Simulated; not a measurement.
# FeSi (Pm-3m): further runs on one cell

Aim: for FeSi (Pm-3m) in the cell below, make these runs: field gradients and densities at the nuclei; the cell as listed in the source.

Program: an electronic-structure code. Level of theory: DFT r²SCAN, scalar-relativistic, plane waves, PAW. These are calculated values, not measurements.

## (1) The system as given

Symmetry: Pm-3m, No. 221, cubic system. The conventional cell has a = 2.727 Å, b = 2.727 Å, c = 2.727 Å, α = 90.00°, β = 90.00°, γ = 90.00°. Fe (site symmetry m-3m) is surrounded by 8 Si at 2.36 Å. Si (site symmetry m-3m) is surrounded by 8 Fe at 2.36 Å.

As a file:

```
CELL_PARAMETERS angstrom
2.72700 0.00000 0.00000
0.00000 2.72700 0.00000
0.00000 0.00000 2.72700
ATOMIC_POSITIONS crystal
Fe 0.50000 0.50000 0.50000
Si 0.00000 0.00000 0.00000
```

An earlier run at r²SCAN left this cell at 10.140 Å³/atom and 0.05 GPa (16×16×16 mesh).

## (2) Field gradients and densities at the nuclei

Input file input.yaml:

```yaml
crystal:
  lattice:
    - [2.7269995991, 0.0, 0.0]
    - [0.0, 2.7269995991, 0.0]
    - [0.0, 0.0, 2.7269995991]
  atoms:
    - { symbol: Fe, position: [0.5, 0.5, 0.5] }
    - { symbol: Si, position: [0.0, 0.0, 0.0] }
basis:
  ecutwfc: 500
  ecutrho_ratio: 4
kpoints:
  mp_grid: { grid: [16, 16, 16] }
hamiltonian:
  xc: r2scan
scf:
  occupations: { method: gaussian, width: 0.05 }
output:
  forces: true
  stress: true
  eigenvalues: true
  efg: { contact_densities: true, quadrupole_moments_barn: { Fe: 0.16 } }
```

On the command line:

```bash
$ dft run input.yaml --threads 2 --pin off --max-ram 5120MiB --backend cpu --events-out ev --progress --plain --runs-dir out
```

Log:

```text
Warning: RAYON_NUM_THREADS=2 ignored (pool sized by the plan → 2); use --threads N
Engine: dft, aarch64-unknown-linux-gnu
Pseudopotentials: kind: paw
Pseudopotential: Fe, paw, valence charge 16, recommended cutoff 500 eV (meta_gga), Fe.paw
Pseudopotential: Si, paw, valence charge 4, recommended cutoff 500 eV (meta_gga), Si.paw
Functional definition: r2SCAN
  parameter k0 = 0.174
  parameter k1 = 0.065
  parameter a1 = 4.9479
  exchange = r2scan_x(k0 = k0, k1 = k1, a1 = a1)
  correlation = r2scan_c
Crystal: 2 atoms, lattice volume = 20.279 Å³
Basis set: ecut = 500 eV, 485 PW (Γ), exchange–correlation on 80×80×80 points (64 copies of the dense FFT grid, shifted against one another)
Bands: 14, of which v1, the nominal top of the filled ones, is band 10 counted from 1 (9 counted from 0)
Symmetry: 48 space group operations
Space group: Pm-3m (ITA 221), of the structure as read, at distance tolerance 2.7e-5 Å
k-points: 165 of 4096
Non-local potential: Fe, projectors of the file, l = 0: 3, l = 1: 2, l = 2: 3, l = 3: 1
Non-local potential: Si, projectors of the file, l = 0: 2, l = 1: 2, l = 2: 2
PAW form: soft (Blöchl's): semilocal exchange-correlation on the pseudo side does not see the compensation charge
PAW frozen core: Fe, regenerated for the run's functional (the file was generated under x = pbe(κ = 0.804, μ = 0.2195149727645171), c = pbe(β = 0.06672455060314922))
PAW frozen core: Si, regenerated for the run's functional (the file was generated under x = pbe(κ = 0.804, μ = 0.2195149727645171), c = pbe(β = 0.06672455060314922))
PAW one-centre angular grid: Fe, 590 points (default); XC on 160 Gauss nodes
PAW one-centre angular grid: Si, 302 points (default); XC on 160 Gauss nodes
Initial density: superposition of atomic densities (neutral atoms: chi_scale 0, normalization atom), corrected by the library's trained network
Initial wavefunctions: pseudopotential atomic-orbital guess
Functional: x = r2scan, c = r2scan; τ floored in thin density (d = 2e-4 eV/Å³)
SCF iter   1: F=—  HF=-5125.414292 eV  |F-HF|=—  |Δ(HF+E_count)|=         —  Δρ=1.92e-2  dr2=2.61e-2  dr2_τ=1.01e-1  ethr=1.77e-3  ⟨swp⟩=5.3  Hψ=12059  notcnv=0
preconditioner: auto → none  [insulator: Δε(μ)=0.130 eV  Ē_g=9.103 eV  σ=0.050 eV  W_gap=0.70  n_scr=6 (ndim 8)  ℏωp=28.6 eV  f_vac=0.000  D(μ)=0.31/eV (n_scr^D=0)  ε∞_Penn≈10.8]
SCF iter   2: F=—  HF=-5125.506280 eV  |F-HF|=—  |Δ(HF+E_count)|=   9.20e-2  Δρ=2.45e-2  dr2=9.05e-2  dr2_τ=9.86e-4  ethr=1.30e-4  ⟨swp⟩=2.8  Hψ=6049  notcnv=0
SCF iter   3: F=—  HF=-5125.504043 eV  |F-HF|=—  |Δ(HF+E_count)|=   2.24e-3  Δρ=1.97e-2  dr2=5.88e-2  dr2_τ=7.19e-4  ethr=1.30e-4  ⟨swp⟩=3.1  Hψ=4840  notcnv=0
SCF iter   4: F=—  HF=-5125.498838 eV  |F-HF|=—  |Δ(HF+E_count)|=   5.21e-3  Δρ=8.36e-3  dr2=1.00e-2  dr2_τ=1.80e-4  ethr=1.30e-4  ⟨swp⟩=2.1  Hψ=4027  notcnv=0
SCF iter   5: F=—  HF=-5125.497998 eV  |F-HF|=—  |Δ(HF+E_count)|=   8.40e-4  Δρ=1.84e-3  dr2=4.99e-4  dr2_τ=1.16e-5  ethr=5.02e-5  ⟨swp⟩=2.1  Hψ=3163  notcnv=0
SCF iter   6: F=—  HF=-5125.497955 eV  |F-HF|=—  |Δ(HF+E_count)|=   4.31e-5  Δρ=2.30e-4  dr2=7.41e-6  dr2_τ=1.85e-7  ethr=2.49e-6  ⟨swp⟩=1.9  Hψ=2720  notcnv=0
SCF iter   7: F=—  HF=-5125.497956 eV  |F-HF|=—  |Δ(HF+E_count)|=   1.47e-6  Δρ=1.56e-5  dr2=4.23e-8  dr2_τ=1.76e-9  ethr=5.00e-10  ⟨swp⟩=4.5  Hψ=11636  notcnv=0
SCF iter   8: F=-5125.497956 eV  HF=-5125.497956 eV  |F-HF|=1.95e-10  |Δ(HF+E_count)|=   2.41e-9  Δρ=1.25e-6  dr2=3.11e-10  dr2_τ=3.57e-11  ethr=2.11e-10  ⟨swp⟩=2.9  Hψ=7391  notcnv=0
SCF 1 converged in 8 iterations: F = -5125.497956 eV  dr2 = 3.11e-10
SCF converged after 8 iterations
Free energy (F): -5125.497956 eV
Harris-Foulkes:  -5125.497956 eV  (|F-HF|=1.95e-10)
Internal energy: -5125.497590 eV  (E = F + TS)
E sigma→0 (E₀):  -5125.497773 eV
Entropy (-TS):   -0.000366 eV (-0.183 meV/atom)
Fermi energy:    19.209728 eV
--- Per-component energies (eV) ---
  E_band       = -188.929399
  E_kinetic    = 407.729293
  E_local      = -2490.361440  (includes V_loc(G=0)·N_el)
  E_nonlocal   = 238.316736
  E_hartree    = 1093.600679
  E_xc         = -170.308283
  E_vxc        = -226.975459  (∫ρ·V_xc dr)
  E_paw        = -1895.537755  (= ΣΔE_a)
  E_vpaw       = -319.835703  (= ΣTr[D̂ρ^β])
  E_aug_tail   = 0.000229  (compensation charges beyond the density's cutoff)
  E_vtau       = 14.994527  (kinetic-family band-sum trace: ∫τ·v_τ [+ j·A + Jᵃ·Aᵃ] dr)
  E_ewald      = -2308.571142
  E_core_change = -0.365908  (= ΣΔE_core)
  E_smearing   = -0.000366  (= −TS)
  E_closure    = 0.000000  (closes the sum)
  Σ components = -5125.497956   (vs F -5125.497956, Δ=0.00e0)
--- Forces (eV/Å), atoms counted from 1 ---
  atom   1  Fe     0.00000000    -0.00000000    -0.00000000
  atom   2  Si     0.00000000    -0.00000000    -0.00000000
  max |Σ_I F_I| component: 6.73e-29 eV/Å
--- Stress (GPa, compression-positive) ---
        0.045362       0.000000       0.000000
        0.000000       0.045362       0.000000
        0.000000       0.000000       0.045362
  P = ⅓ Tr σ = 0.0454 GPa (0.454 kbar)
--- PAW observables at the nuclei: V_zz in 10²¹ V/m², potentials from the cell's mean, atoms counted from 1 ---
  atom   1  Fe V_zz =    +0.000000   η = 0.0000   by run symmetry: forbidden   C_q = +0.0000 MHz
            electrostatic potential = -3213.964061 V   contact ρ = 100473.644975 e/Å³
  atom   2  Si V_zz =    -0.000000   η = 0.0000   by run symmetry: forbidden
            electrostatic potential = -1368.969540 V   contact ρ = 12785.233390 e/Å³
--- Band table (eV; the first three rows and the last of 165) ---
  k-point 0: bands = ["-71.5046", "-36.2108", "-36.2108", "-36.2108", "3.5947", "14.9019", "14.9019", "17.9463", "17.9463", "17.9463", "22.5984", "22.5984", "22.5984", "27.4943"]
  k-point 1: bands = ["-71.5042", "-36.2156", "-36.2103", "-36.2103", "3.6790", "14.8461", "14.9372", "17.8517", "17.8517", "17.9539", "22.1142", "22.7609", "22.7609", "27.4392"]
  k-point 2: bands = ["-71.5031", "-36.2292", "-36.2092", "-36.2092", "3.9308", "14.6401", "15.0399", "17.6071", "17.6071", "17.9758", "21.1440", "23.2108", "23.2108", "27.2774"]
  k-point 164: bands = ["-71.4734", "-36.3050", "-36.3050", "-36.3050", "12.3252", "12.3252", "12.3252", "18.0611", "19.2930", "19.2930", "20.5594", "20.5594", "20.5594", "23.6884"]
```

It took 4.6 s on 2 threads of Arm Neoverse V1, shared host; peak memory 0.4 GiB.

This gives: volume 10.140 Å³/atom, pressure 0.05 GPa, metallic.

| site | Vzz (10²¹ V/m²) | η | isotope | CQ (MHz) |
| --- | --- | --- | --- | --- |
| Fe1 | 0.000 | 0.00 | 57Fe | 0.00 |
| Si2 | 0.000 | 0.00 | - | - |

## (3) The cell as listed in the source

input.yaml: that of step 2 with these lines changed.

```diff
@@ -2,5 +2,5 @@
   lattice:
-    - [2.7269995991, 0.0, 0.0]
-    - [0.0, 2.7269995991, 0.0]
-    - [0.0, 0.0, 2.7269995991]
+    - [2.661, 0.0, 0.0]
+    - [0.0, 2.661, 0.0]
+    - [0.0, 0.0, 2.661]
   atoms:
@@ -21,2 +21,3 @@
   eigenvalues: true
+  populations: true
   efg: { contact_densities: true, quadrupole_moments_barn: { Fe: 0.16 } }
```

On the command line:

```bash
$ dft run input.yaml --threads 2 --pin off --max-ram 5120MiB --backend cpu --events-out ev --progress --plain --runs-dir out
```

Log:

```text
Warning: RAYON_NUM_THREADS=2 ignored (pool sized by the plan → 2); use --threads N
[... 10 set-up lines as earlier in the session ...]
Crystal: 2 atoms, lattice volume = 18.842 Å³
Basis set: ecut = 500 eV, 461 PW (Γ), exchange–correlation on 80×80×80 points (64 copies of the dense FFT grid, shifted against one another)
Bands: 14, of which v1, the nominal top of the filled ones, is band 10 counted from 1 (9 counted from 0)
[... 2 set-up lines as earlier in the session ...]
k-points: 165 of 4096
[... 10 set-up lines as earlier in the session ...]
SCF iter   1: F=—  HF=-5125.311643 eV  |F-HF|=—  |Δ(HF+E_count)|=         —  Δρ=1.69e-2  dr2=2.08e-2  dr2_τ=1.33e-1  ethr=1.77e-3  ⟨swp⟩=5.4  Hψ=12113  notcnv=0
preconditioner: auto → none  [metal: Δε(μ)=0.006 eV  Ē_g=9.751 eV  σ=0.050 eV  W_gap=0.07  n_scr=6 (ndim 8)  ℏωp=29.6 eV  f_vac=0.000  D(μ)=0.65/eV (n_scr^D=6)  sad-step TF]
SCF iter   2: F=—  HF=-5125.402417 eV  |F-HF|=—  |Δ(HF+E_count)|=   9.08e-2  Δρ=1.47e-2  dr2=2.84e-2  dr2_τ=4.82e-4  ethr=1.04e-4  ⟨swp⟩=2.6  Hψ=5904  notcnv=0
SCF iter   3: F=—  HF=-5125.404959 eV  |F-HF|=—  |Δ(HF+E_count)|=   2.54e-3  Δρ=1.65e-2  dr2=3.74e-2  dr2_τ=4.46e-4  ethr=1.04e-4  ⟨swp⟩=2.5  Hψ=4069  notcnv=0
SCF iter   4: F=—  HF=-5125.400343 eV  |F-HF|=—  |Δ(HF+E_count)|=   4.62e-3  Δρ=1.79e-3  dr2=2.14e-4  dr2_τ=4.76e-5  ethr=1.04e-4  ⟨swp⟩=2.3  Hψ=3849  notcnv=0
SCF iter   5: F=—  HF=-5125.400382 eV  |F-HF|=—  |Δ(HF+E_count)|=   3.92e-5  Δρ=4.60e-4  dr2=1.31e-5  dr2_τ=2.03e-6  ethr=1.07e-6  ⟨swp⟩=2.4  Hψ=4152  notcnv=0
SCF iter   6: F=—  HF=-5125.400386 eV  |F-HF|=—  |Δ(HF+E_count)|=   3.29e-6  Δρ=2.60e-4  dr2=5.14e-6  dr2_τ=4.64e-8  ethr=6.53e-8  ⟨swp⟩=2.1  Hψ=3332  notcnv=0
SCF iter   7: F=-5125.400388 eV  HF=-5125.400388 eV  |F-HF|=3.50e-8  |Δ(HF+E_count)|=   2.02e-6  Δρ=3.40e-5  dr2=7.73e-8  dr2_τ=1.39e-8  ethr=5.00e-10  ⟨swp⟩=4.3  Hψ=12120  notcnv=0
SCF 1 converged in 7 iterations: F = -5125.400388 eV  dr2 = 7.73e-8
SCF converged after 7 iterations
Free energy (F): -5125.400388 eV
Harris-Foulkes:  -5125.400388 eV  (|F-HF|=3.50e-8)
Internal energy: -5125.399555 eV  (E = F + TS)
E sigma→0 (E₀):  -5125.399971 eV
Entropy (-TS):   -0.000833 eV (-0.416 meV/atom)
Fermi energy:    20.922700 eV
--- Per-component energies (eV) ---
  E_band       = -160.598760
  E_kinetic    = 413.291471
  E_local      = -2407.892342  (includes V_loc(G=0)·N_el)
  E_nonlocal   = 238.101811
  E_hartree    = 1065.267882
  E_xc         = -172.179551
  E_vxc        = -229.753085  (∫ρ·V_xc dr)
  E_paw        = -1895.793631  (= ΣΔE_a)
  E_vpaw       = -320.068265  (= ΣTr[D̂ρ^β])
  E_aug_tail   = 0.000317  (compensation charges beyond the density's cutoff)
  E_vtau       = 15.196177  (kinetic-family band-sum trace: ∫τ·v_τ [+ j·A + Jᵃ·Aᵃ] dr)
  E_ewald      = -2365.829605
  E_core_change = -0.365908  (= ΣΔE_core)
  E_smearing   = -0.000833  (= −TS)
  E_closure    = -0.000000  (closes the sum)
  Σ components = -5125.400388   (vs F -5125.400388, Δ=0.00e0)
--- Forces (eV/Å), atoms counted from 1 ---
  atom   1  Fe     0.00000000    -0.00000000    -0.00000000
  atom   2  Si    -0.00000000     0.00000000    -0.00000000
  max |Σ_I F_I| component: 5.24e-29 eV/Å
--- Stress (GPa, compression-positive) ---
       23.299128       0.000000       0.000000
        0.000000      23.299128       0.000000
        0.000000       0.000000      23.299128
  P = ⅓ Tr σ = 23.2991 GPa (232.991 kbar)
--- PAW observables at the nuclei: V_zz in 10²¹ V/m², potentials from the cell's mean, atoms counted from 1 ---
  atom   1  Fe V_zz =    +0.000000   η = 0.0000   by run symmetry: forbidden   C_q = +0.0000 MHz
            electrostatic potential = -3215.755154 V   contact ρ = 100475.764114 e/Å³
  atom   2  Si V_zz =    -0.000000   η = 0.0000   by run symmetry: forbidden
            electrostatic potential = -1370.919515 V   contact ρ = 12784.372779 e/Å³
--- Band table (eV; the first three rows and the last of 165) ---
  k-point 0: bands = ["-69.9550", "-34.6585", "-34.6585", "-34.6585", "4.5747", "16.0604", "16.0604", "19.5071", "19.5071", "19.5071", "24.5462", "24.5462", "24.5462", "29.4166"]
  k-point 1: bands = ["-69.9544", "-34.6649", "-34.6580", "-34.6580", "4.6642", "16.0082", "16.0994", "19.4041", "19.4041", "19.5157", "24.0401", "24.7187", "24.7187", "29.3481"]
  k-point 2: bands = ["-69.9528", "-34.6831", "-34.6564", "-34.6564", "4.9308", "15.8145", "16.2129", "19.1374", "19.1374", "19.5403", "23.0277", "25.1957", "25.1957", "29.1475"]
  k-point 164: bands = ["-69.9108", "-34.7825", "-34.7825", "-34.7825", "13.4371", "13.4371", "13.4371", "20.2608", "20.9746", "20.9746", "22.1690", "22.1690", "22.1690", "25.7847"]
--- Löwdin populations: 2 sites ---
  site symbol       q [e]
     0     Fe     15.8967
     1     Si      3.7882
  spilling = 0.015757 (of n_electrons = 20.000000)
```

Run time: 4.8 s. Hardware: 2 threads of Arm Neoverse V1, shared host; peak memory 0.41 GiB.

In short: volume 9.421 Å³/atom, pressure 23.30 GPa, a metal on this mesh.

| site | Vzz (10²¹ V/m²) | η | isotope | CQ (MHz) |
| --- | --- | --- | --- | --- |
| Fe1 | 0.000 | 0.00 | 57Fe | 0.00 |
| Si2 | 0.000 | 0.00 | - | - |

## (4) Outcome

| quantity | value |
| --- | --- |
| largest field gradient | zero at every site |
| largest field gradient (listed cell) | zero at every site |
| pressure at the listed cell | 23.3 GPa |

In words: Every site has cubic or tetrahedral symmetry, which forbids a field gradient. At the listed cell this level shows 23.3 GPa: it wants a larger volume, 10.14 against 9.42 Å³/atom. Spin polarisation wasn't allowed in this run.
